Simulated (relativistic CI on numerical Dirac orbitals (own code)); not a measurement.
# Ne²⁺: one ion under different settings

Aim: see what numerical and physical settings do to the SCF, the total energy and the lowest levels of Ne²⁺.

The numbers are computed with relativistic CI on numerical Dirac orbitals (own code) version 3 (Dirac-Coulomb-Breit CI, KLI orbitals optimised for each configuration, model QED (radiative potential, 1s self-energy scaled to tabulated hydrogen-like ionisation energies), numerical settings as typed), except any that are marked as measured or tabulated.

### Step 1. What is computed

- ion: Ne²⁺ (Ne III)
- nuclear charge: 10
- electrons: 8
- isotope: A = 20

### Step 2. The usual input

Settings of the run:

```ini
atom Ne  Z=10  charge=2  electrons=8
nucleus A=20  rms_radius_fm=3.0055
hamiltonian dirac-coulomb  breit=on  qed=on  c_scale=1
orbitals kli  potential=per-configuration
slater_scale 1
correlation none
mixing on
grid step=0.0125 r_max=24.9
scf mixing=0.4 start=green max_iterations=150 tolerance=2e-08 node_fill=0.05
configurations
  [He] 2s2 2p4
  [He] 2s 2p5
  [He] 2p6
end
```

Launch:

```
> python run_levels.py task.json out
```

One command runs all members of the session, one after another, from task.json.

Main fields of the result record, rounded:

```text
status: converged
levels [i, E_cm, J2, conf, term, w_term, w_jj]:
  - [0, 0, 4, "2s2 2p4", "3P", 0.9998, 0.6804]
  - [1, 634.89024, 2, "2s2 2p4", "3P", 1, 1]
  - [2, 910.5348, 0, "2s2 2p4", "3P", 0.9998, 0.652]
  - [3, 27757.573, 4, "2s2 2p4", "1D", 0.9998, 0.6804]
  - [4, 53151.249, 0, "2s2 2p4", "1S", 0.966, 0.6295]
  - [5, 214569.04, 4, "2s 2p5", "3P*", 1, 1]
  - [6, 215146.8, 2, "2s 2p5", "3P*", 1, 0.6628]
  - [7, 215460.61, 0, "2s 2p5", "3P*", 1, 1]
  - [8, 312948.39, 2, "2s 2p5", "1P*", 1, 0.6628]
  - [9, 522264.41, 0, "2p6", "1S", 0.9662, 0.9662]
total_energy [Ha]: -126.49058253
n_levels_all: 10
overlap: 1.44795e-14
scf_iterations: [10, 10, 11]
orbital_energies [Ha]: {"1s": -32.881, "2s": -3.34737, "2p1/2": -2.48375, "2p3/2": -2.47878}
configurations [conf, odd, states, E_av_Ha, breit_Ha, qed_Ha]:
  - ["2s2 2p4", 0, 15, -126.4535779, 0.0162, 0.01077]
  - ["2s 2p5", 1, 12, -125.4264115, 0.01615, 0.01042]
  - ["2p6", 0, 1, -124.2093606, 0.01615, 0.01007]
scf_steps of the first configuration [iteration, E_Ha, residual, outer_eigenvalue_Ha]:
  - [1, -125.0045832, 0.901, -3.952]
  - [2, -126.1527966, 0.417, -3.075]
  - [3, -126.4512397, 0.0211, -2.448]
  - [4, -126.4535291, 0.0105, -2.489]
  - [5, -126.4535831, 0.00118, -2.481]
  - [6, -126.4535786, 0.00021, -2.479]
  - [7, -126.4535779, 2.76e-06, -2.479]
  - [8, -126.4535779, 5.21e-07, -2.479]
  - [9, -126.4535779, 1.1e-07, -2.479]
  - [10, -126.4535779, 1.55e-10, -2.479]
```

Run time: 0.1 s. Hardware: 1 thread, shared host.

### Step 3. Slater scale 0.6

Settings: those of step 2 with these lines changed.

```diff
@@ -4,3 +4,3 @@
 orbitals kli  potential=per-configuration
-slater_scale 1
+slater_scale 0.6
 correlation none
```

Results of the run:

```text
status: converged
levels [i, E_cm, J2, conf, term, w_term]:
  - [0, 0, 4, "2s2 2p4", "3P", 0.9994]
  - [1, 638.72161, 2, "2s2 2p4", "3P", 1]
  - [2, 907.80996, 0, "2s2 2p4", "3P", 0.9994]
  - [3, 16786.997, 4, "2s2 2p4", "1D", 0.9994]
  - [4, 36002.799, 0, "2s2 2p4", "1S", 0.9876]
  - [5, 218891.85, 4, "2s 2p5", "3P*", 1]
  - [6, 219466.55, 2, "2s 2p5", "3P*", 1]
  - [7, 219780.44, 0, "2s 2p5", "3P*", 1]
  - "... 2 more rows left out ..."
total_energy [Ha]: -126.46558903
n_levels_all: 10
overlap: 1.44795e-14
scf_iterations: [10, 10, 11]
orbital_energies [Ha]: {"1s": -32.881, "2s": -3.34737, "2p1/2": -2.48375, "2p3/2": -2.47878}
configurations [conf, odd, states, E_av_Ha, breit_Ha, qed_Ha]:
  - ["2s2 2p4", 0, 15, -126.4535779, 0.0162, 0.01077]
  - ["2s 2p5", 1, 12, -125.4264115, 0.01615, 0.01042]
  - ["2p6", 0, 1, -124.2093606, 0.01615, 0.01007]
scf_steps of the first configuration [iteration, E_Ha, residual, outer_eigenvalue_Ha]:
  - [1, -125.0045832, 0.901, -3.952]
  - [2, -126.1527966, 0.417, -3.075]
  - [3, -126.4512397, 0.0211, -2.448]
  - [4, -126.4535291, 0.0105, -2.489]
  - [5, -126.4535831, 0.00118, -2.481]
  - [6, -126.4535786, 0.00021, -2.479]
  - [7, -126.4535779, 2.76e-06, -2.479]
  - [8, -126.4535779, 5.21e-07, -2.479]
  - [9, -126.4535779, 1.1e-07, -2.479]
  - [10, -126.4535779, 1.55e-10, -2.479]
```

Wall time 0.11 s (1 thread, shared host).

### Step 4. QED terms off

Settings: those of step 3 with these lines changed.

```diff
@@ -2,5 +2,5 @@
 nucleus A=20  rms_radius_fm=3.0055
-hamiltonian dirac-coulomb  breit=on  qed=on  c_scale=1
+hamiltonian dirac-coulomb  breit=on  qed=off  c_scale=1
 orbitals kli  potential=per-configuration
-slater_scale 0.6
+slater_scale 1
 correlation none
```

Results of the run:

```text
status: converged
levels [i, E_cm, J2, conf, term, w_term]:
  - [0, 0, 4, "2s2 2p4", "3P", 0.9998]
  - [1, 632.91052, 2, "2s2 2p4", "3P", 1]
  - [2, 907.67143, 0, "2s2 2p4", "3P", 0.9998]
  - [3, 27756.523, 4, "2s2 2p4", "1D", 0.9998]
  - [4, 53155.33, 0, "2s2 2p4", "1S", 0.966]
  - [5, 214646.34, 4, "2s 2p5", "3P*", 1]
  - [6, 215222.2, 2, "2s 2p5", "3P*", 1]
  - [7, 215535.04, 0, "2s 2p5", "3P*", 1]
  - "... 2 more rows left out ..."
total_energy [Ha]: -126.50134808
n_levels_all: 10
overlap: 1.44795e-14
scf_iterations: [10, 10, 11]
orbital_energies [Ha]: {"1s": -32.881, "2s": -3.34737, "2p1/2": -2.48375, "2p3/2": -2.47878}
configurations [conf, odd, states, E_av_Ha, breit_Ha, qed_Ha]:
  - ["2s2 2p4", 0, 15, -126.4535779, 0.0162, 0]
  - ["2s 2p5", 1, 12, -125.4264115, 0.01615, 0]
  - ["2p6", 0, 1, -124.2093606, 0.01615, 0]
scf_steps of the first configuration [iteration, E_Ha, residual, outer_eigenvalue_Ha]:
  - [1, -125.0045832, 0.901, -3.952]
  - [2, -126.1527966, 0.417, -3.075]
  - [3, -126.4512397, 0.0211, -2.448]
  - [4, -126.4535291, 0.0105, -2.489]
  - [5, -126.4535831, 0.00118, -2.481]
  - [6, -126.4535786, 0.00021, -2.479]
  - [7, -126.4535779, 2.76e-06, -2.479]
  - [8, -126.4535779, 5.21e-07, -2.479]
  - [9, -126.4535779, 1.1e-07, -2.479]
  - [10, -126.4535779, 1.55e-10, -2.479]
```

Wall time 0.068 s (1 thread, shared host).

### Step 5. Slater scale 0.5

Settings: those of step 4 with these lines changed.

```diff
@@ -2,5 +2,5 @@
 nucleus A=20  rms_radius_fm=3.0055
-hamiltonian dirac-coulomb  breit=on  qed=off  c_scale=1
+hamiltonian dirac-coulomb  breit=on  qed=on  c_scale=1
 orbitals kli  potential=per-configuration
-slater_scale 1
+slater_scale 0.5
 correlation none
```

Results of the run:

```text
status: converged
levels [i, E_cm, J2, conf, term, w_term]:
  - [0, 0, 4, "2s2 2p4", "3P", 0.9992]
  - [1, 640.61436, 2, "2s2 2p4", "3P", 1]
  - [2, 906.33838, 0, "2s2 2p4", "3P", 0.9992]
  - [3, 14046.223, 4, "2s2 2p4", "1D", 0.9992]
  - [4, 30877.645, 0, "2s2 2p4", "1S", 0.9911]
  - [5, 219973.49, 4, "2s 2p5", "3P*", 1]
  - [6, 220547.15, 2, "2s 2p5", "3P*", 0.9999]
  - [7, 220861.33, 0, "2s 2p5", "3P*", 1]
  - "... 2 more rows left out ..."
total_energy [Ha]: -126.45934492
n_levels_all: 10
overlap: 1.44795e-14
scf_iterations: [10, 10, 11]
orbital_energies [Ha]: {"1s": -32.881, "2s": -3.34737, "2p1/2": -2.48375, "2p3/2": -2.47878}
configurations [conf, odd, states, E_av_Ha, breit_Ha, qed_Ha]:
  - ["2s2 2p4", 0, 15, -126.4535779, 0.0162, 0.01077]
  - ["2s 2p5", 1, 12, -125.4264115, 0.01615, 0.01042]
  - ["2p6", 0, 1, -124.2093606, 0.01615, 0.01007]
scf_steps of the first configuration [iteration, E_Ha, residual, outer_eigenvalue_Ha]:
  - [1, -125.0045832, 0.901, -3.952]
  - [2, -126.1527966, 0.417, -3.075]
  - [3, -126.4512397, 0.0211, -2.448]
  - [4, -126.4535291, 0.0105, -2.489]
  - [5, -126.4535831, 0.00118, -2.481]
  - [6, -126.4535786, 0.00021, -2.479]
  - [7, -126.4535779, 2.76e-06, -2.479]
  - [8, -126.4535779, 5.21e-07, -2.479]
  - [9, -126.4535779, 1.1e-07, -2.479]
  - [10, -126.4535779, 1.55e-10, -2.479]
```

Run time: 0.1 s. Hardware: 1 thread, shared host.

### Step 6. Grid step 0.03

Settings: those of step 5 with these lines changed.

```diff
@@ -4,6 +4,6 @@
 orbitals kli  potential=per-configuration
-slater_scale 0.5
+slater_scale 1
 correlation none
 mixing on
-grid step=0.0125 r_max=24.9
+grid step=0.03 r_max=24.9
 scf mixing=0.4 start=green max_iterations=150 tolerance=2e-08 node_fill=0.05
```

Results of the run:

```text
status: converged
levels [i, E_cm, J2, conf, term, w_term]:
  - [0, 0, 4, "2s2 2p4", "3P", 0.9998]
  - [1, 634.88993, 2, "2s2 2p4", "3P", 1]
  - [2, 910.53436, 0, "2s2 2p4", "3P", 0.9998]
  - [3, 27757.567, 4, "2s2 2p4", "1D", 0.9998]
  - [4, 53151.238, 0, "2s2 2p4", "1S", 0.966]
  - [5, 214569, 4, "2s 2p5", "3P*", 1]
  - [6, 215146.76, 2, "2s 2p5", "3P*", 1]
  - [7, 215460.57, 0, "2s 2p5", "3P*", 1]
  - "... 2 more rows left out ..."
total_energy [Ha]: -126.49054973
n_levels_all: 10
overlap: 3.97674e-12
scf_iterations: [10, 10, 10]
orbital_energies [Ha]: {"1s": -32.8809, "2s": -3.34737, "2p1/2": -2.48375, "2p3/2": -2.47878}
configurations [conf, odd, states, E_av_Ha, breit_Ha, qed_Ha]:
  - ["2s2 2p4", 0, 15, -126.4535452, 0.0162, 0.01077]
  - ["2s 2p5", 1, 12, -125.426379, 0.01615, 0.01042]
  - ["2p6", 0, 1, -124.2093284, 0.01615, 0.01007]
scf_steps of the first configuration [iteration, E_Ha, residual, outer_eigenvalue_Ha]:
  - [1, -125.0045513, 0.901, -3.952]
  - [2, -126.1527642, 0.417, -3.075]
  - [3, -126.4512078, 0.0211, -2.448]
  - [4, -126.4534963, 0.0106, -2.489]
  - [5, -126.4535503, 0.00117, -2.481]
  - [6, -126.4535462, 0.00025, -2.479]
  - [7, -126.4535452, 2.6e-06, -2.479]
  - [8, -126.4535452, 8.02e-07, -2.479]
  - [9, -126.4535452, 1.1e-07, -2.479]
  - [10, -126.4535452, 1.11e-09, -2.479]
```

It took 0.06 s on 1 thread, shared host.

### Step 7. Node fill 5

Settings: those of step 6 with these lines changed.

```diff
@@ -7,4 +7,4 @@
 mixing on
-grid step=0.03 r_max=24.9
-scf mixing=0.4 start=green max_iterations=150 tolerance=2e-08 node_fill=0.05
+grid step=0.0125 r_max=24.9
+scf mixing=0.4 start=green max_iterations=79 tolerance=2e-08 node_fill=5
 configurations
```

Results of the run:

```text
status: converged
levels [i, E_cm, J2, conf, term, w_term]:
  - [0, 0, 4, "2s2 2p4", "3P", 0.9997]
  - [1, 674.36381, 2, "2s2 2p4", "3P", 1]
  - [2, 969.11137, 0, "2s2 2p4", "3P", 0.9997]
  - [3, 26728.913, 4, "2s2 2p4", "1D", 0.9997]
  - [4, 50939.829, 0, "2s2 2p4", "1S", 0.9665]
  - [5, 212258.23, 4, "2s 2p5", "3P*", 1]
  - [6, 212871.15, 2, "2s 2p5", "3P*", 1]
  - [7, 213201.71, 0, "2s 2p5", "3P*", 1]
  - "... 2 more rows left out ..."
total_energy [Ha]: -126.45877127
n_levels_all: 10
overlap: 5.27172e-15
scf_iterations: [10, 10, 10]
orbital_energies [Ha]: {"1s": -32.1343, "2s": -3.18379, "2p1/2": -2.30283, "2p3/2": -2.29838}
configurations [conf, odd, states, E_av_Ha, breit_Ha, qed_Ha]:
  - ["2s2 2p4", 0, 15, -126.4235462, 0.01576, 0.01069]
  - ["2s 2p5", 1, 12, -125.4064731, 0.01581, 0.01039]
  - ["2p6", 0, 1, -124.1999937, 0.01596, 0.01009]
scf_steps of the first configuration [iteration, E_Ha, residual, outer_eigenvalue_Ha]:
  - [1, -125.0045832, 1.05, -3.952]
  - [2, -126.2524669, 0.485, -2.961]
  - [3, -126.401402, 0.0252, -2.276]
  - [4, -126.4300777, 0.0227, -2.329]
  - [5, -126.424212, 0.00194, -2.302]
  - [6, -126.4238201, 0.000699, -2.3]
  - [7, -126.4235589, 2.93e-05, -2.298]
  - [8, -126.423547, 1.85e-06, -2.298]
  - [9, -126.423546, 7.68e-07, -2.298]
  - [10, -126.4235462, 1.01e-09, -2.298]
```

Run time: 0.1 s. Hardware: 1 thread, shared host.

This setting is unsound; the numbers are not properties of the ion.

### Step 8. Comparison

| setting | total energy less usual (Ha) | largest shift of a level among the lowest eight of both runs, same label and place (cm⁻¹) | SCF iterations | time | lowest level | kind of change |
| --- | --- | --- | --- | --- | --- | --- |
| usual | 0 | 0 | 31 | 0.1 s | 2p4 3P2 | - |
| Slater scale 0.6 | 0.025 | 17100 | 31 | 0.11 s | 2p4 3P2 | model term |
| QED terms off | -0.0108 | 77.3 | 31 | 0.068 s | 2p4 3P2 | model term |
| Slater scale 0.5 | 0.0312 | 22300 | 31 | 0.1 s | 2p4 3P2 | model term |
| grid step 0.03 | 3.28e-05 | 0.0442 | 30 | 0.06 s | 2p4 3P2 | numerical |
| node fill 5 | 0.0318 | 2310 | 30 | 0.1 s | 2p4 3P2 | unsound |

### Step 9. Outcome

| quantity | value |
| --- | --- |
| lowest level, usual settings | 2p4 3P2 |
| total energy | -126.4906 Ha |
| first excitation | 634.9 cm⁻¹ |

In words: Among the runs whose levels can be followed, they move most under «Slater scale 0.5» (model term), by up to 22300 cm⁻¹. Only the listed configurations are in the model. In a near-neutral ion this small CI can misplace whole configurations by 10,000 cm⁻¹ or more.
